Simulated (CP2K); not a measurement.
# GFN0-xTB run of CH10BNSi2 (SMILES CB(N)[SiH2][SiH3]), part 2 of 2

CP2K 2026.2. Earlier steps stand in the parts before.

**3. The distorted shape, same level**

run.inp reads:

```
&FORCE_EVAL
   METHOD QUICKSTEP
   &DFT
      &QS
         METHOD XTB
         EPS_DEFAULT 1.0E-10
         &XTB
            GFN_TYPE 0
            CHECK_ATOMIC_CHARGES F
         &END XTB
      &END QS
      &POISSON
         PERIODIC NONE
         POISSON_SOLVER ANALYTIC
      &END POISSON
      &SCF
         SCF_GUESS ATOMIC
         EPS_SCF 1.0E-07
         MAX_SCF 150
         ADDED_MOS 4
         &DIAGONALIZATION
            ALGORITHM STANDARD
         &END DIAGONALIZATION
         &MIXING
            METHOD DIRECT_P_MIXING
            ALPHA 0.4
         &END MIXING
         &SMEAR ON
            METHOD FERMI_DIRAC
            ELECTRONIC_TEMPERATURE [K] 300
         &END SMEAR
      &END SCF
      &PRINT
         &MOMENTS
            PERIODIC F
            REFERENCE COM
            MAX_MOMENT 1
         &END MOMENTS
         &MO ON
            ENERGIES T
            OCCUPATION_NUMBERS T
            NDIGITS 6
            &EACH
               QS_SCF 0
            &END EACH
            ADD_LAST NUMERIC
         &END MO
         &HIRSHFELD OFF
         &END HIRSHFELD
      &END PRINT
   &END DFT
   &SUBSYS
      &CELL
         ABC 14.8 14.8 14.5
         PERIODIC NONE
      &END CELL
      &COORD
         SCALED T
         C    0.39399510   0.50320831   0.45517783
         B    0.48547861   0.45760122   0.45126493
         N    0.51009098   0.40250473   0.36321624
         Si   0.57297443   0.46626514   0.55399093
         Si   0.60371740   0.60865446   0.57562576
         H    0.33678510   0.45903642   0.44841121
         H    0.38828226   0.55652297   0.39270659
         H    0.38672956   0.54230230   0.52113617
         H    0.57316497   0.43250149   0.34320983
         H    0.52626997   0.33914101   0.38847176
         H    0.52648666   0.42789223   0.63830307
         H    0.65335159   0.41350291   0.53148017
         H    0.51545551   0.66085899   0.59383624
         H    0.66321490   0.61805649   0.65679017
         H    0.64729091   0.64728338   0.49652224
      &END COORD
   &END SUBSYS
   &PRINT
      &FORCES ON
      &END FORCES
   &END PRINT
&END FORCE_EVAL

&GLOBAL
   PROJECT_NAME run
   RUN_TYPE ENERGY_FORCE
   PRINT_LEVEL MEDIUM
&END GLOBAL
```

On the command line:

```console
$ OMP_NUM_THREADS=1 cp2k.psmp -i run.inp -o run.out
```

Log:

```text
CP2K| version string:                                       CP2K version 2026.2
 CP2K| Input file name                                                   run.inp

 GLOBAL| Basis set file name                                           BASIS_SET
 GLOBAL| Potential file name                                           POTENTIAL
 GLOBAL| Coordinate file name                                      __STD_INPUT__
 GLOBAL| Method name                                                        CP2K
 GLOBAL| Project name                                                        run
 GLOBAL| Run type                                                   ENERGY_FORCE
 GLOBAL| FFT library                                                       FFTW3
 GLOBAL| Diagonalization library                                       ScaLAPACK
 GLOBAL| Global print level                                               MEDIUM
 GLOBAL| Total number of message passing processes                             1
 GLOBAL| Number of threads for this process                                    1
 GLOBAL| CPU model name                                                  UNKNOWN

 CELL| Volume [angstrom^3]:                                          3176.080000
 CELL| Vector a [angstrom]:      14.800     0.000     0.000   |a| =    14.800000
 CELL| Vector b [angstrom]:       0.000    14.800     0.000   |b| =    14.800000
 CELL| Vector c [angstrom]:       0.000     0.000    14.500   |c| =    14.500000
 CELL| Angle (b,c), alpha [degree]:                                    90.000000
 CELL| Angle (a,c), beta  [degree]:                                    90.000000
 CELL| Angle (a,b), gamma [degree]:                                    90.000000
 CELL| Numerically orthorhombic:                                             YES
 CELL| Periodicity                                                          NONE

 GENERATE|  Preliminary Number of Bonds generated:                             0
 GENERATE|  Achieved consistency in connectivity generation.

 xTB| Parameter file                                             xTB0_parameters
 xTB| Basis expansion STO-NG                                                   6
 xTB| Basis expansion STO-NG for Hydrogen                                      4
 xTB| Repulsive pair potential accuracy                               0.1000E-09
 xTB| Repulsive enhancement factor                                     -0.090000
 xTB| Halogen interaction potential                                            T
 xTB| Halogen interaction potential cutoff radius                         20.000
 xTB| Nonbonded interactions                                                   F
 xTB| vdW potential type:                                                  DFTD4
 xTB| D4 Dispersion: Parameter                                         dftd3.dat
 xTB| Huckel constants ks kp kd                        2.000     2.487     2.270
 xTB| Huckel constants ksp k2sh                                  2.243     1.124
 xTB| Mataga-Nishimoto exponent                                            2.000
 xTB| Repulsion potential exponent                                         1.500
 xTB| Coordination number scaling kcn(s) kcn(p) kc     0.006    -0.003    -0.005
 xTB| Electronegativity scaling                                            0.000
 xTB| Halogen potential scaling kxr kx2                          1.300     0.440
 xTB| SCC mixer:                                                       NONE
 xTB| tblite accuracy:                                                 1.000E+00
 xTB| tblite SCC mixer damping:                                            0.400
 xTB| tblite SCC mixer iterations:                                           250
 xTB| tblite SCC mixer memory:                                               250
 xTB| tblite SCC mixer solver:                                         GVD
 xTB| tblite SCC mixer omega0:                                         1.000E-02
 xTB| tblite SCC mixer min weight:                                     1.000E+00
 xTB| tblite SCC mixer max weight:                                     1.000E+05
 xTB| tblite SCC mixer weight factor:                                  1.000E-02

 vdW POTENTIAL|                                                   Pair Potential
 vdW POTENTIAL|          DFT-D4(Version 4.0)
 vdW POTENTIAL|          see
 vdW POTENTIAL|          E. Caldeweyher et al, PCCP 22: 8499 (2020)
 vdW POTENTIAL|          E. Caldeweyher et al, JCP 150: 154122 (2019)
 vdW POTENTIAL|          E. Caldeweyher et al, JCP 147: 034112 (2017)

 ATOMIC KIND INFORMATION

  1. Atomic kind: C                                     Number of atoms:       1

     Orbital Basis Set                                             Carbon_STO-6G

       Number of orbital shell sets:                                           2
       Number of orbital shells:                                               2
       Number of primitive Cartesian functions:                               12
       Number of Cartesian basis functions:                                    4
       Number of spherical basis functions:                                    4
       Norm type:                                                              2

     AE Potential information for                                         Carbon
       Gaussian exponent of the core charge distribution:               3.373250
       Electronic configuration (s p d ...):                       2   2   0   0

  2. Atomic kind: B                                     Number of atoms:       1

     Orbital Basis Set                                              Boron_STO-6G

       Number of orbital shell sets:                                           2
       Number of orbital shells:                                               2
       Number of primitive Cartesian functions:                               12
       Number of Cartesian basis functions:                                    4
       Number of spherical basis functions:                                    4
       Norm type:                                                              2

     AE Potential information for                                          Boron
       Gaussian exponent of the core charge distribution:               2.974420
       Electronic configuration (s p d ...):                       2   1   0   0

  3. Atomic kind: N                                     Number of atoms:       1

     Orbital Basis Set                                           Nitrogen_STO-6G

       Number of orbital shell sets:                                           2
       Number of orbital shells:                                               2
       Number of primitive Cartesian functions:                               12
       Number of Cartesian basis functions:                                    4
       Number of spherical basis functions:                                    4
       Norm type:                                                              2

     AE Potential information for                                       Nitrogen
       Gaussian exponent of the core charge distribution:               3.555556
       Electronic configuration (s p d ...):                       2   3   0   0

  4. Atomic kind: Si                                    Number of atoms:       2

     Orbital Basis Set                                            Silicon_STO-6G

       Number of orbital shell sets:                                           3
       Number of orbital shells:                                               3
       Number of primitive Cartesian functions:                               18
       Number of Cartesian basis functions:                                   10
       Number of spherical basis functions:                                    9
       Norm type:                                                              2

     AE Potential information for                                        Silicon
       Gaussian exponent of the core charge distribution:               1.623245
       Electronic configuration (s p d ...):                       2   2   0   0

  5. Atomic kind: H                                     Number of atoms:      10

     Orbital Basis Set                                           Hydrogen_STO-4G

       Number of orbital shell sets:                                           2
       Number of orbital shells:                                               2
       Number of primitive Cartesian functions:                               16
       Number of Cartesian basis functions:                                    2
       Number of spherical basis functions:                                    2
       Norm type:                                                              2

     AE Potential information for                                       Hydrogen
       Gaussian exponent of the core charge distribution:              12.500000
       Electronic configuration (s p d ...):                       1   0   0   0

 MOLECULE KIND INFORMATION

 All atoms are their own molecule, skipping detailed information

 TOTAL NUMBERS AND MAXIMUM NUMBERS

  Total number of            - Atomic kinds:                                   5
                             - Atoms:                                         15
                             - Shell sets:                                    32
                             - Shells:                                        32
                             - Primitive Cartesian functions:                232
                             - Cartesian basis functions:                     52
                             - Spherical basis functions:                     50

  Maximum angular momentum of the orbital basis functions:                     2

 MODULE QUICKSTEP: ATOMIC COORDINATES IN ANGSTROM

   Atom Kind Element         X             Y             Z       Z(eff)     Mass
      1    1 C     6      5.831127      7.447483      6.600079   4.0000  12.0107
      2    2 B     5      7.185083      6.772498      6.543341   3.0000  10.8110
      3    3 N     7      7.549347      5.957070      5.266635   5.0000  14.0067
[... 11 lines of this table left out ...]
     15    5 H     1      9.579905      9.579794      7.199572   1.0000   1.0079

                        added MOs                                         4    0
                        --------------------------------------------------------
                        Smear method:                                FERMI_DIRAC
                        Electronic temperature [K]:                        300.0
                        Electronic temperature [a.u.]:                  9.50E-04
                        Accuracy threshold:                             1.00E-10
                        --------------------------------------------------------
                        No outer SCF

 PW_GRID| Information for grid number                                          1
 PW_GRID| Cutoff [a.u.]                                                      1.0
 PW_GRID| spherical cutoff:                                                   NO
 PW_GRID|   Bounds   1             -7       7                Points:          15
 PW_GRID|   Bounds   2             -7       7                Points:          15
 PW_GRID|   Bounds   3             -7       7                Points:          15
 PW_GRID| Volume element (a.u.^3)   6.351         Volume (a.u.^3)     21433.2505
 PW_GRID| Grid span                                                    FULLSPACE

 POISSON| Solver                                                        ANALYTIC
 POISSON| Periodicity                                                       NONE

 EEQ| Molecular solver time[s]                                             0.000

 Extrapolation method: initial_guess

 Number of electrons:                                                         30
 Number of occupied orbitals:                                                 15
 Number of molecular orbitals:                                                19

 Number of orbital functions:                                                 50
 Number of independent orbital functions:                                     50

 MO| EIGENVALUES AND OCCUPATION NUMBERS
 MO|
 MO|  Index      Eigenvalue [a.u.]        Eigenvalue [eV]             Occupation
 MO|      1              -0.694177             -18.889517               2.000000
 MO|      2              -0.643372             -17.507039               2.000000
 MO|      3              -0.615805             -16.756907               2.000000
[... 15 lines of this table left out ...]
 MO|     19              -0.225500              -6.136179               0.000000
 MO| Sum:                                                              30.000000
 MO| E(Fermi):           -0.309840 a.u.         -8.431167 eV
 MO| Band gap:            0.090102 a.u.          2.451805 eV

 Diagonalization                       Time:      0.00            -15.5406329126
  Core Hamiltonian energy:                                    -15.59056373685012
  Repulsive potential energy:                                   0.16487209023445
  SRB Correction energy:                                       -0.02420784769471
  Charge equilibration energy:                                 -0.10975948095978
  Dispersion energy:                                           -0.00518178503208
  Electronic entropic energy:                                  -0.00000000000000
  Fermi energy:                                                -0.30983970000302

  Total energy:                                               -15.54063291260752

 MULLIKEN POPULATION ANALYSIS

  # Atom   Element   Kind        Atomic population                    Net charge
       1     C          1                 4.125500                     -0.125500
       2     B          2                 2.250490                      0.749510
       3     N          3                 5.736141                     -0.736141
[... 11 lines of this table left out ...]
      15     H          5                 1.232873                     -0.232873
 # Total charge                          30.000000                      0.000000

 TB_DIPOLE| Dipole type                                             non-periodic
 TB_DIPOLE| Ref. Point [Bohr]      15.04007971      14.09700705      13.87866940
 TB_DIPOLE| Moment [a.u.]           0.06895557       0.06084895       0.06495125
 TB_DIPOLE| Moment [Debye]          0.17526756       0.15466259       0.16508961
 TB_DIPOLE| Derivative [a.u.]       0.00000000       0.00000000       0.00000000

 MO| EIGENVALUES AND OCCUPATION NUMBERS
 MO|
 MO|  Index      Eigenvalue [a.u.]        Eigenvalue [eV]             Occupation
 MO|      1              -0.694177             -18.889517               2.000000
 MO|      2              -0.643372             -17.507039               2.000000
 MO|      3              -0.615805             -16.756907               2.000000
[... 15 lines of this table left out ...]
 MO|     19              -0.225500              -6.136179               0.000000
 MO| Sum:                                                              30.000000
 MO| E(Fermi):           -0.309840 a.u.         -8.431167 eV
 MO| Band gap:            0.090102 a.u.          2.451805 eV

 EEQ| Molecular solver time[s]                                             0.000
 EEQ| Molecular solver time[s]                                             0.000

 ENERGY| Total FORCE_EVAL ( QS ) energy [hartree]            -15.540632912607522

 FORCES| Atomic forces [hartree/bohr]
 FORCES|   Atom     x               y               z               |f|
 FORCES|      1 -2.17111905E-02  5.88654288E-02 -1.79553678E-02   6.52603228E-02
 FORCES|      2  2.52997731E-02 -3.25018188E-02 -2.91542097E-02   5.04620123E-02
 FORCES|      3  2.85632284E-02  2.76253065E-02  3.99354261E-02   5.63369668E-02
[... 12 lines of this table left out ...]
 FORCES| Sum    -1.13624388E-16  7.02563008E-17  3.52148866E-16
 FORCES| Total atomic force                                       3.76636792E-16

 MEMORY| Estimated peak process memory [MiB]                                 141

 -------------------------------------------------------------------------------
 ----                             MULTIGRID INFO                            ----
 -------------------------------------------------------------------------------
 total grid count     :          4970              cutoff [a.u.]            1.00

 -------------------------------------------------------------------------------
 -                                                                             -
 -                                T I M I N G                                  -
 -                                                                             -
 -------------------------------------------------------------------------------
 SUBROUTINE                       CALLS  ASD         SELF TIME        TOTAL TIME
                                MAXIMUM       AVERAGE  MAXIMUM  AVERAGE  MAXIMUM
 CP2K                                 1  1.0    0.004    0.004    0.044    0.044
 qs_init_subsys                       1  2.0    0.004    0.004    0.020    0.020
 qs_forces                            1  2.0    0.000    0.000    0.018    0.018
 qs_energies                          1  3.0    0.000    0.000    0.013    0.013
 parser_read_line                   743  3.0    0.000    0.000    0.009    0.009
 build_gfn0_xtb_matrices              2  4.0    0.008    0.008    0.009    0.009
 parser_read_line_low                 5  4.0    0.009    0.009    0.009    0.009
 qs_energies_init_hamiltonians        1  4.0    0.000    0.000    0.005    0.005
 cp_dbcsr_plus_fm_fm_t                3  7.0    0.000    0.000    0.004    0.004
 init_scf_run                         1  4.0    0.000    0.000    0.003    0.003
 qs_env_setup                         1  3.0    0.000    0.000    0.003    0.003
 qs_env_rebuild_pw_env                3  3.7    0.000    0.000    0.003    0.003
 do_nonscf                            1  4.0    0.000    0.000    0.003    0.003
 pw_env_rebuild                       1  5.0    0.000    0.000    0.003    0.003
 dbcsr_multiply_generic               3  8.0    0.000    0.000    0.003    0.003
 -------------------------------------------------------------------------------

 -------------------------------------------------------------------------------
```

Wall time 0.47 s (1 thread of Arm Neoverse N1, shared host); peak memory 0.14 GiB.

**4. Outcome**

This closing draws on all 2 parts.

At GFN0-xTB:

| quantity | value |
| --- | --- |
| first shape: total energy | -15.54745 Eh |
| first shape: dipole moment (from atomic charges alone) | 0.45 D |
| first shape: HOMO energy | -9.94 eV |
| first shape: LUMO energy | -7.50 eV |
| first shape: HOMO–LUMO gap | 2.44 eV |
| first shape: dispersion energy | -13.60 kJ/mol |
| first shape: largest force on an atom | 2.657 eV/Å |
| distorted shape: total energy | -15.54063 Eh |
| distorted shape: dipole moment (from atomic charges alone) | 0.29 D |
| distorted shape: HOMO energy | -9.99 eV |
| distorted shape: LUMO energy | -7.54 eV |
| distorted shape: HOMO–LUMO gap | 2.45 eV |
| distorted shape: dispersion energy | -13.60 kJ/mol |
| distorted shape: largest force on an atom | 3.356 eV/Å |
| energy change with the atoms displaced | 0.185 eV |

**Reading.** With the atoms displaced the energy rises by 0.19 eV (4.3 kcal/mol). The first shape isn't relaxed at this level, so the change isn't measured from a minimum. The largest force (first shape) is 2.66 eV/Å: the shape isn't a stationary point for this species at this level. The dipole (first shape) comes from point charges on the atoms alone, without atomic dipoles, so it is partial. The dipole (distorted shape) comes from point charges on the atoms alone, without atomic dipoles, so it is partial.
